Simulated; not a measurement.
# Na2CrGaC6N6: what a guessed cell relaxes into, part 2 of 3

Where does this trial cell of Na2CrGaC6N6 go when cell and atoms are let free?

DFT PBE, scalar-relativistic, plane waves, PAW. Earlier steps stand in the parts before.

## Step 3: Rough relaxation on the coarse mesh

File input.yaml:

```yaml
crystal:
  lattice:
    - [0.0, 5.096, 5.096]
    - [5.096, 0.0, 5.096]
    - [5.096, 5.096, 0.0]
  atoms:
    - { symbol: Na, position: [0.25, 0.25, 0.25] }
    - { symbol: Na, position: [0.75, 0.75, 0.75] }
    - { symbol: Cr, position: [0.5, 0.5, 0.5], spin: 3.0 }
    - { symbol: Ga, position: [0.0, 0.0, 0.0] }
    - { symbol: C, position: [0.81397174, 0.18602826, 0.18602826] }
    - { symbol: C, position: [0.18602826, 0.81397174, 0.18602826] }
    - { symbol: C, position: [0.18602826, 0.18602826, 0.81397174] }
    - { symbol: C, position: [0.18602826, 0.81397174, 0.81397174] }
    - { symbol: C, position: [0.81397174, 0.18602826, 0.81397174] }
    - { symbol: C, position: [0.81397174, 0.81397174, 0.18602826] }
    - { symbol: "N", position: [0.69917582, 0.30082418, 0.30082418] }
    - { symbol: "N", position: [0.30082418, 0.69917582, 0.30082418] }
    - { symbol: "N", position: [0.30082418, 0.30082418, 0.69917582] }
    - { symbol: "N", position: [0.30082418, 0.69917582, 0.69917582] }
    - { symbol: "N", position: [0.69917582, 0.30082418, 0.69917582] }
    - { symbol: "N", position: [0.69917582, 0.69917582, 0.30082418] }
basis:
  ecutwfc: 420
kpoints:
  mp_grid: { grid: [4, 4, 4] }
hamiltonian:
  xc: pbe
scf:
  occupations: { method: gaussian, width: 0.1 }
  lower_state_search: "off"
output:
  forces: true
  stress: true
  eigenvalues: true
  populations: true
magnetization:
  spin_polarized: true
relax:
  adjacent_minimum: "off"
  f_tol: 0.04
  max_steps: 70
  cell: { stress_tol: 0.4 }
```

Run with:

```bash
> dft run input.yaml --threads 1 --pin off --max-ram 2560MiB --backend cpu --events-out ev --progress --plain --runs-dir out
```

Log:

```text
Warning: RAYON_NUM_THREADS=1 ignored (pool sized by the plan → 1); use --threads N
Engine: dft, aarch64-unknown-linux-gnu
Pseudopotentials: kind: paw
Pseudopotential: Na, paw, valence charge 9, recommended cutoff 420 eV (normal), Na.paw
Pseudopotential: Cr, paw, valence charge 14, recommended cutoff 420 eV (normal), Cr.paw
Pseudopotential: Ga, paw, valence charge 13, recommended cutoff 420 eV (normal), Ga.paw
Pseudopotential: C, paw, valence charge 4, recommended cutoff 420 eV (normal), C.paw
Pseudopotential: N, paw, valence charge 5, recommended cutoff 420 eV (normal), N.paw
Functional definition: PBE
  parameter kappa = 0.804
  parameter beta = 0.06672455060314922
  exchange = pbe_x(kappa = kappa, mu = beta*pi^2/3)
  correlation = pbe_c(beta = beta)
Crystal: 16 atoms, lattice volume = 264.678 Å³
Basis set: ecut = 420 eV, 5065 PW (Γ), exchange–correlation on 100×100×100 points (8 copies of the dense FFT grid, shifted against one another)
Bands: 67, of which v1, the nominal top of the filled ones, is band 50 counted from 1 (49 counted from 0)
Symmetry: 48 space group operations
Space group: Fm-3m (ITA 225), of the structure as read, at distance tolerance 6.4e-5 Å
Magnetic group: BNS 225.116 (UNI 1618), of the structure as read, at distance tolerance 6.4e-5 Å
k-points: 8 of 64
Non-local potential: Na, projectors of the file, l = 0: 3, l = 1: 2, l = 2: 1
Non-local potential: Cr, projectors of the file, l = 0: 3, l = 1: 2, l = 2: 3, l = 3: 1
Non-local potential: Ga, projectors of the file, l = 0: 2, l = 1: 2, l = 2: 3, l = 3: 1
Non-local potential: C, projectors of the file, l = 0: 2, l = 1: 2, l = 2: 1
Non-local potential: N, projectors of the file, l = 0: 2, l = 1: 2, l = 2: 1
PAW form: soft (Blöchl's): semilocal exchange-correlation on the pseudo side does not see the compensation charge
PAW one-centre angular grid: Na, 110 points (default); XC on 64 Gauss nodes
PAW one-centre angular grid: Cr, 590 points (default); XC on 64 Gauss nodes
PAW one-centre angular grid: Ga, 590 points (default); XC on 64 Gauss nodes
PAW one-centre angular grid: C, 110 points (default); XC on 64 Gauss nodes
PAW one-centre angular grid: N, 110 points (default); XC on 64 Gauss nodes
Initial density: superposition of atomic densities (chi_scale 0.1, normalization cell, long waves kept (reshape's long-wave potential 0.09 eV rms))
Starting moments: Σ|m| = 3 μB on 1 of 16 sites
Initial wavefunctions: pseudopotential atomic-orbital guess
Functional: x = pbe(κ = 0.804, μ = 0.2195149727645171), c = pbe(β = 0.06672455060314922)
SCF iter   1: F=—  HF=-13945.669233 eV  |F-HF|=—  |Δ(HF+E_count)|=         —  Δρ=6.40e-2 (↑6.40e-2 ↓5.13e-2)  dr2=3.60e1  dr2_m=9.89e-1  M=1.015 μB ∫|m|=2.298 μB  β_m=0.30  ethr=3.10e-3  ⟨swp⟩=6.1  Hψ=4414  notcnv=0
preconditioner: auto → Kerker (q_TF=auto, 2.316 Å⁻¹)  [metal: Δε(μ)=0.098 eV  Ē_g=9.398 eV  σ=0.100 eV  W_gap=0.46  n_scr=58 (ndim 8)  ℏωp=16.6 eV  f_vac=0.047  D(μ)=2.08/eV (n_scr^D=8)]
spin=Collinear: Kerker preconditioning applied to the charge; magnetization (m = ρ↑ − ρ↓) channel mixes plain (no charge-response kernel on spin).
SCF iter   2: F=—  HF=-13941.313932 eV  |F-HF|=—  |Δ(HF+E_count)|=    4.36e0  Δρ=4.58e-2 (↑3.51e-2 ↓4.58e-2)  dr2=1.32e1  dr2_m=8.60e-1  M=1.000 μB ∫|m|=2.136 μB  β_m=0.30  ethr=3.10e-3  ⟨swp⟩=2.9  Hψ=2166  notcnv=0  defer=172
Mixer restart at iter 2: flushing history
preconditioner: auto → Resta (q_TF=auto, 2.316 Å⁻¹)  ε∞=3.8  [insulator: Δε(μ)=0.113 eV  Ē_g=10.905 eV  σ=0.100 eV  W_gap=0.52  n_scr=58 (ndim 8)  ℏωp=18.1 eV  f_vac=0.050  D(μ)=3.30/eV (n_scr^D=14)  ε∞_Penn≈3.8]
spin=Collinear: Resta preconditioning applied to the charge; magnetization (m = ρ↑ − ρ↓) channel mixes plain (no charge-response kernel on spin).
spin-set hold released at iteration 2 (the charge has settled, or the pull on large starting moments outlasts its swing): the magnetisation degrees of freedom join the quasi-Newton model from the next iteration; the mixer history was flushed
SCF iter   3: F=—  HF=-13938.911311 eV  |F-HF|=—  |Δ(HF+E_count)|=    2.40e0  Δρ=3.04e-2 (↑3.04e-2 ↓2.42e-2)  dr2=6.51e0  dr2_m=4.55e-1  M=1.013 μB ∫|m|=2.223 μB  β_m=0.46  ethr=3.10e-3  ⟨swp⟩=2.6  Hψ=2116  notcnv=0  defer=173
SCF iter   4: F=—  HF=-13938.116560 eV  |F-HF|=—  |Δ(HF+E_count)|=   7.95e-1  Δρ=3.41e-2 (↑1.56e-2 ↓3.41e-2)  dr2=8.55e0  dr2_m=2.92e-1  M=1.000 μB ∫|m|=1.682 μB  β_m=0.45  ethr=3.10e-3  ⟨swp⟩=3.3  Hψ=2468  notcnv=0  defer=165
SCF iter   5: F=—  HF=-13937.087354 eV  |F-HF|=—  |Δ(HF+E_count)|=    1.03e0  Δρ=6.62e-3 (↑6.62e-3 ↓5.29e-3)  dr2=2.65e-1  dr2_m=2.68e-2  M=1.038 μB ∫|m|=1.803 μB  β_m=0.48  ethr=3.10e-3  ⟨swp⟩=3.0  Hψ=2140  notcnv=0  defer=175
SCF iter   6: F=—  HF=-13937.083569 eV  |F-HF|=—  |Δ(HF+E_count)|=   3.78e-3  Δρ=3.15e-3 (↑2.46e-3 ↓3.15e-3)  dr2=9.63e-2  dr2_m=7.86e-3  M=1.032 μB ∫|m|=1.727 μB  β_m=0.59  ethr=2.68e-4  ⟨swp⟩=2.2  Hψ=1400  notcnv=0  defer=169
SCF iter   7: F=—  HF=-13937.105362 eV  |F-HF|=—  |Δ(HF+E_count)|=   2.18e-2  Δρ=1.29e-3 (↑1.29e-3 ↓7.28e-4)  dr2=1.21e-2  dr2_m=9.67e-4  M=1.032 μB ∫|m|=1.688 μB  β_m=0.79  ethr=9.72e-5  ⟨swp⟩=2.2  Hψ=1515  notcnv=0  defer=161
SCF iter   8: F=—  HF=-13937.114778 eV  |F-HF|=—  |Δ(HF+E_count)|=   9.42e-3  Δρ=3.79e-4 (↑3.64e-4 ↓3.79e-4)  dr2=1.78e-3  dr2_m=2.74e-5  M=1.031 μB ∫|m|=1.654 μB  β_m=0.72  ethr=1.22e-5  ⟨swp⟩=2.0  Hψ=1488  notcnv=0  defer=161
SCF iter   9: F=—  HF=-13937.115031 eV  |F-HF|=—  |Δ(HF+E_count)|=   2.53e-4  Δρ=2.76e-4 (↑2.76e-4 ↓2.33e-4)  dr2=1.13e-3  dr2_m=2.46e-6  M=1.031 μB ∫|m|=1.645 μB  β_m=0.71  ethr=1.80e-6  ⟨swp⟩=2.0  Hψ=1419  notcnv=0  defer=161
SCF iter  10: F=—  HF=-13937.114952 eV  |F-HF|=—  |Δ(HF+E_count)|=   7.91e-5  Δρ=7.64e-5 (↑7.64e-5 ↓6.54e-5)  dr2=8.23e-5  dr2_m=5.03e-7  M=1.031 μB ∫|m|=1.648 μB  β_m=0.81  ethr=1.14e-6  ⟨swp⟩=2.0  Hψ=1420  notcnv=0  defer=161
SCF iter  11: F=—  HF=-13937.114929 eV  |F-HF|=—  |Δ(HF+E_count)|=   2.28e-5  Δρ=4.84e-5 (↑3.70e-5 ↓4.84e-5)  dr2=2.82e-5  dr2_m=1.66e-7  M=1.031 μB ∫|m|=1.650 μB  β_m=0.83  ethr=8.31e-8  ⟨swp⟩=2.0  Hψ=1721  notcnv=0  defer=161
SCF iter  12: F=—  HF=-13937.114929 eV  |F-HF|=—  |Δ(HF+E_count)|=   7.96e-8  Δρ=2.53e-5 (↑2.53e-5 ↓1.90e-5)  dr2=5.67e-6  dr2_m=4.40e-8  M=1.031 μB ∫|m|=1.649 μB  β_m=0.72  ethr=2.84e-8  ⟨swp⟩=2.3  Hψ=1256  notcnv=0  defer=161
SCF iter  13: F=—  HF=-13937.114928 eV  |F-HF|=—  |Δ(HF+E_count)|=   4.14e-7  Δρ=7.22e-6 (↑3.26e-6 ↓7.22e-6)  dr2=3.43e-7  dr2_m=1.52e-8  M=1.031 μB ∫|m|=1.650 μB  β_m=0.80  ethr=5.72e-9  ⟨swp⟩=2.0  Hψ=1210  notcnv=0  defer=161
SCF iter  14: F=—  HF=-13937.114929 eV  |F-HF|=—  |Δ(HF+E_count)|=   1.02e-7  Δρ=4.58e-6 (↑4.58e-6 ↓2.46e-6)  dr2=1.37e-7  dr2_m=3.60e-9  M=1.031 μB ∫|m|=1.650 μB  β_m=0.75  ethr=1.01e-10  ⟨swp⟩=11.6  Hψ=5358  notcnv=0
iter 15 did not close the SCF: its close was put off until two iterations running show no level that it waits for move by more than its bar (scf_convergence_deferred on its scf_iter line)
SCF iter  15: F=-13937.114928 eV  HF=-13937.114929 eV  |F-HF|=1.48e-8  |Δ(HF+E_count)|=   1.06e-8  Δρ=1.70e-6 (↑1.70e-6 ↓1.44e-6)  dr2=2.80e-8  dr2_m=9.40e-10  M=1.031 μB ∫|m|=1.650 μB  β_m=0.70  ethr=1.01e-10  ⟨swp⟩=3.1  Hψ=2746  notcnv=0
SCF iter  16: F=-13937.114929 eV  HF=-13937.114929 eV  |F-HF|=1.56e-9  |Δ(HF+E_count)|=   2.37e-9  Δρ=8.05e-7 (↑8.05e-7 ↓4.80e-7)  dr2=4.25e-9  dr2_m=1.96e-10  M=1.031 μB ∫|m|=1.650 μB  ethr=2.83e-11  ⟨swp⟩=2.0  Hψ=2726  notcnv=0
SCF 1 converged in 16 iterations: F = -13937.114929 eV  dr2 = 4.25e-9
relax step   1: F+E_penalty+E_count = -13937.11492851 eV  Δ(F+E_penalty+E_count) = +0.000e0 eV  max|allowed force component| = 2.652e0 eV/Å  Δτ_max = 0.0000 Å  P = +8.534 GPa  Ω = 264.678 Å³  (16 SCF iters, dr2 threshold 1.00e-7 eV, accepted)
[... 22 lines left out ...]
relax step   2: F+E_penalty+E_count = -13939.16807702 eV  Δ(F+E_penalty+E_count) = -2.053e0 eV  max|allowed force component| = 1.268e0 eV/Å  Δτ_max = 0.0904 Å  P = +2.250 GPa  Ω = 276.654 Å³  energy of the carried Pulay correction = -2.551e-2 eV  (11 SCF iters, dr2 threshold 1.60e-6 eV, accepted)
[... 17 lines left out ...]
relax step   3: F+E_penalty+E_count = -13939.54673792 eV  Δ(F+E_penalty+E_count) = -3.787e-1 eV  max|allowed force component| = 3.439e-1 eV/Å  Δτ_max = 0.0567 Å  P = +1.012 GPa  Ω = 281.117 Å³  energy of the carried Pulay correction = -3.473e-2 eV  (10 SCF iters, dr2 threshold 1.60e-6 eV, accepted)
[... 14 lines left out ...]
relax step   4: F+E_penalty+E_count = -13939.56782342 eV  Δ(F+E_penalty+E_count) = -2.109e-2 eV  max|allowed force component| = 7.745e-2 eV/Å  Δτ_max = 0.0127 Å  P = +0.197 GPa  Ω = 285.253 Å³  energy of the carried Pulay correction = -4.315e-2 eV  (9 SCF iters, dr2 threshold 1.60e-6 eV, accepted)
[... 13 lines left out ...]
relax step   5: F+E_penalty+E_count = -13939.56682148 eV  Δ(F+E_penalty+E_count) = +1.002e-3 eV  max|allowed force component| = 2.014e-3 eV/Å  Δτ_max = 0.0025 Å  P = +0.008 GPa  Ω = 286.357 Å³  energy of the carried Pulay correction = -4.537e-2 eV  (8 SCF iters, dr2 threshold 3.75e-7 eV, accepted)
[... 13 lines left out ...]
relax step   6: F+E_penalty+E_count = -13939.63336984 eV  Δ(F+E_penalty+E_count) = -6.655e-2 eV  max|allowed force component| = 5.064e-3 eV/Å  Δτ_max = 0.0000 Å  P = +0.327 GPa  Ω = 286.357 Å³  stress off target by 3.27e-1 GPa  SCF on the basis re-selected at this cell (its energy is not comparable with the rows above)  (9 SCF iters)
basis re-selected at this cell: Δ(F+E_penalty+E_count) = -6.655e-2 eV, ΔP = +0.318 GPa vs the last step (what re-selecting the basis moved, of the pressure what is left beyond the Pulay correction that the steps carried, after the strain that the cell walked since its last selection, with what the two solves' SCF thresholds leave and, on support functions, any second-order correction that the steps lacked; it is no measure of the basis error at this ecutwfc). This SCF's stress stands 3.27e-1 GPa from its target on what of the cell is left free (relax.cell.stress_tol is 4.00e-1 GPa) and its largest allowed force component is 5.06e-3 eV/Å (relax.f_tol is 4.00e-2 eV/Å): within both
SCF converged after 9 iterations
Magnetization: 1.0239 μB (50.0119 up, 48.9881 down)
Absolute magnetization: 1.5409 μB (∫|ρ↑−ρ↓|, with the PAW one-centre terms)
Spin contamination: 0.0759 ħ² per cell (⟨S²⟩ above its minimum at these occupations)
Per-site moments (μB) at R_I (Å): [(-0.006918786887364781, 1.539955674096458), (-0.006918786887364575, 1.5399556740964575), (0.9063102356888469, 0.7995541240620365), (-0.0027867673266511236, 0.8716297448260685), (0.0066682147977989124, 0.4868072764271847), (0.006668214797798886, 0.4868072764271847), (0.006668214797798884, 0.4868072764271849), (0.006668214797798952, 0.4868072764271862), (0.006668214797798931, 0.4868072764271862), (0.006668214797798943, 0.48680727642718546), (-0.013829907924210889, 0.4868072764271847), (-0.01382990792421092, 0.4868072764271847), (-0.013829907924210938, 0.4868072764271849), (-0.013829907924210919, 0.4868072764271862), (-0.013829907924211, 0.4868072764271862), (-0.013829907924210943, 0.48680727642718546)]
Free energy (F): -13939.633370 eV
Harris-Foulkes:  -13939.633370 eV  (|F-HF|=5.23e-9)
Internal energy: -13939.617698 eV  (E = F + TS)
E sigma→0 (E₀):  -13939.625534 eV
Entropy (-TS):   -0.015672 eV (-0.980 meV/atom)
Fermi energy:    4.094127 eV
--- Per-component energies (eV) ---
  E_band       = -1238.453801
  E_kinetic    = 1987.605735
  E_local      = -11685.505584  (includes V_loc(G=0)·N_el)
  E_nonlocal   = 1192.714441
  E_hartree    = 4645.758271
  E_xc         = -916.557512
  E_vxc        = -1125.496627  (∫ρ·V_xc dr)
  E_paw        = -5077.828527  (= ΣΔE_a)
  E_vpaw       = -899.284774  (= ΣTr[D̂ρ^β])
  E_aug_tail   = 0.000958  (compensation charges beyond the density's cutoff)
  E_ewald      = -4085.805479
  E_smearing   = -0.015672  (= −TS)
  E_closure    = 0.000000  (closes the sum)
  Σ components = -13939.633370   (vs F -13939.633370, Δ=0.00e0)
--- Forces (eV/Å), atoms counted from 1 ---
  atom   1  Na    -0.00000000    -0.00000000     0.00000000
  atom   2  Na     0.00000000     0.00000000     0.00000000
  atom   3  Cr     0.00000000    -0.00000000     0.00000000
  atom   4  Ga     0.00000000    -0.00000000    -0.00000000
  atom   5  C      0.00493132     0.00000000    -0.00000000
  atom   6  C      0.00000000     0.00493132    -0.00000000
  atom   7  C      0.00000000    -0.00000000     0.00493132
  atom   8  C     -0.00493132    -0.00000000     0.00000000
  atom   9  C     -0.00000000    -0.00493132    -0.00000000
  atom  10  C     -0.00000000    -0.00000000    -0.00493132
  atom  11  N     -0.00506407    -0.00000000    -0.00000000
  atom  12  N      0.00000000    -0.00506407    -0.00000000
  atom  13  N     -0.00000000     0.00000000    -0.00506407
  atom  14  N      0.00506407    -0.00000000     0.00000000
  atom  15  N     -0.00000000     0.00506407    -0.00000000
  atom  16  N      0.00000000    -0.00000000     0.00506407
  max |Σ_I F_I| component: 4.57e-17 eV/Å
--- Stress (GPa, compression-positive) ---
        0.326525      -0.000000      -0.000000
       -0.000000       0.326525      -0.000000
       -0.000000      -0.000000       0.326525
  P = ⅓ Tr σ = 0.3265 GPa (3.265 kbar)
--- Band table (eV; the first three rows and the last of 16) ---
  k-point 0 ↑: bands = ["-68.1825", "-50.9276", "-50.9276", "-39.5742", "-39.5742", "-39.5742", "-22.8268", "-22.8268", "-22.8268", "-22.8266", "-22.8266", "-22.8266", "-15.4083", "-15.0885", "-15.0885", "-15.0885", "-15.0252", "-15.0252", "-11.5939", "-11.5939", "-11.4079", "-11.4079", "-11.4079", "-7.2540", "-4.9398", "-4.5875", "-4.5875", "-4.5875", "-4.2789", "-4.2789", "-2.4784", "-2.4784", "-2.4784", "-1.9265", "-1.9265", "-1.9265", "-1.1584", "-1.1584", "-1.1584", "-1.1119", "-1.1119", "-1.1119", "-0.5175", "-0.5175", "-0.5175", "0.1276", "0.1276", "2.7883", "2.7883", "2.7883", "4.0433", "5.6212", "6.3258", "6.3258", "6.3258", "6.5351", "6.5351", "6.5351", "7.0919", "7.0919", "7.3796", "7.3796", "7.3796", "8.4892", "8.9031", "8.9031", "8.9031"]
[... 3 lines left out ...]
--- Relaxed structure (5 steps of the walk, 5 accepted, 1 SCFs on fresh bases) ---
  F+E_penalty+E_count = -13939.63336984 eV   max|allowed force component| = 5.064e-3 eV/Å   (the final SCF, on the basis selected at the relaxed cell)
  cell:  # Å, volume = 286.3565 Å³
    - [-1.8470723619246523e-34, 5.231493685612827, 5.231493685612827]
    - [5.231493685612827, -2.0699948883638333e-33, 5.231493685612827]
    - [5.231493685612827, 5.231493685612827, -1.2101508578127027e-33]
  atoms:
    - { symbol: Na, position: [0.25, 0.25, 0.25] }
    - { symbol: Na, position: [0.7500000000000001, 0.7500000000000001, 0.7500000000000001] }
    - { symbol: Cr, position: [0.5, 0.5, 0.5] }
    - { symbol: Ga, position: [-1.3224085809174251e-18, 4.713864675065109e-19, 4.541000808278522e-19] }
    - { symbol: C, position: [0.798046033062216, 0.201953966937784, 0.201953966937784] }
    - { symbol: C, position: [0.201953966937784, 0.798046033062216, 0.201953966937784] }
    - { symbol: C, position: [0.201953966937784, 0.201953966937784, 0.798046033062216] }
    - { symbol: C, position: [0.20195396693778378, 0.7980460330622162, 0.7980460330622163] }
    - { symbol: C, position: [0.7980460330622162, 0.20195396693778378, 0.7980460330622163] }
    - { symbol: C, position: [0.7980460330622162, 0.7980460330622162, 0.20195396693778378] }
    - { symbol: N, position: [0.6852542643184059, 0.3147457356815942, 0.31474573568159414] }
    - { symbol: N, position: [0.3147457356815942, 0.6852542643184059, 0.31474573568159414] }
    - { symbol: N, position: [0.3147457356815942, 0.3147457356815942, 0.6852542643184059] }
    - { symbol: N, position: [0.31474573568159414, 0.6852542643184059, 0.6852542643184059] }
    - { symbol: N, position: [0.6852542643184059, 0.31474573568159414, 0.6852542643184059] }
    - { symbol: N, position: [0.6852542643184059, 0.6852542643184059, 0.31474573568159414] }
--- Löwdin populations: 16 sites ---
  site symbol       q [e]    m [muB]
     0     Na      8.1244    -0.0118
     1     Na      8.1244    -0.0118
     2     Cr     13.3377     1.1523
     3     Ga     12.6460    -0.0072
     4      C      4.1576     0.0202
     5      C      4.1576     0.0202
     6      C      4.1576     0.0202
     7      C      4.1576     0.0202
     8      C      4.1576     0.0202
     9      C      4.1576     0.0202
    10      N      5.2071    -0.0360
    11      N      5.2071    -0.0360
    12      N      5.2071    -0.0360
    13      N      5.2071    -0.0360
    14      N      5.2071    -0.0360
    15      N      5.2071    -0.0360
  spilling = 0.005854 (of n_electrons = 99.000000)
```

It took 4.6 min on 1 thread of Arm Neoverse N1, shared host; peak memory 0.76 GiB.

Step by step:

| step | E - E(step 1) (eV/cell) | largest force component (eV/Å) | pressure (GPa) | volume (Å³) |
| --- | --- | --- | --- | --- |
| 1 | 0.0000 | 2.6521 | 8.53 | 264.68 |
| 2 | -2.0531 | 1.2681 | 2.25 | 276.65 |
| 3 | -2.4318 | 0.3439 | 1.01 | 281.12 |
| 4 | -2.4529 | 0.0774 | 0.20 | 285.25 |
| 5 | -2.4519 | 0.0020 | 0.01 | 286.36 |
| 6 | -2.5184 | 0.0051 | 0.33 | 286.36 |

Step 1 is the start. Step 6 repeats the geometry before it on a plane-wave basis chosen anew for that cell, so its energy need not be comparable with the rows above.

|  | before | after | change |
| --- | --- | --- | --- |
| a (Å) | 7.207 | 7.398 | +2.7 % |
| b (Å) | 7.207 | 7.398 | +2.7 % |
| c (Å) | 7.207 | 7.398 | +2.7 % |
| volume (Å³/atom) | 16.54 | 17.90 | +8.2 % |
| shortest distance (Å) | 1.170 | 1.180 | +0.9 % |
| space group (0.01 Å) | Fm-3m | Fm-3m | same |

The run keeps the 48 symmetry operations of the start, so it could not have lowered the symmetry.

Per atom:

```
atom  moment in the atom's sphere (μB)  Löwdin electrons
 Na1                             -0.01              8.12
 Na2                             -0.01              8.12
 Cr3                              0.91             13.34
 Ga4                              0.00             12.65
  C5                              0.01              4.16
  C6                              0.01              4.16
  C7                              0.01              4.16
  C8                              0.01              4.16
  C9                              0.01              4.16
 C10                              0.01              4.16
 N11                             -0.01              5.21
 N12                             -0.01              5.21
 N13                             -0.01              5.21
 N14                             -0.01              5.21
 N15                             -0.01              5.21
 N16                             -0.01              5.21
```

The Löwdin counts miss 0.58 of the 99 electrons, which the atomic orbitals do not span, so they are no charges.

[end of part 2 of 3]
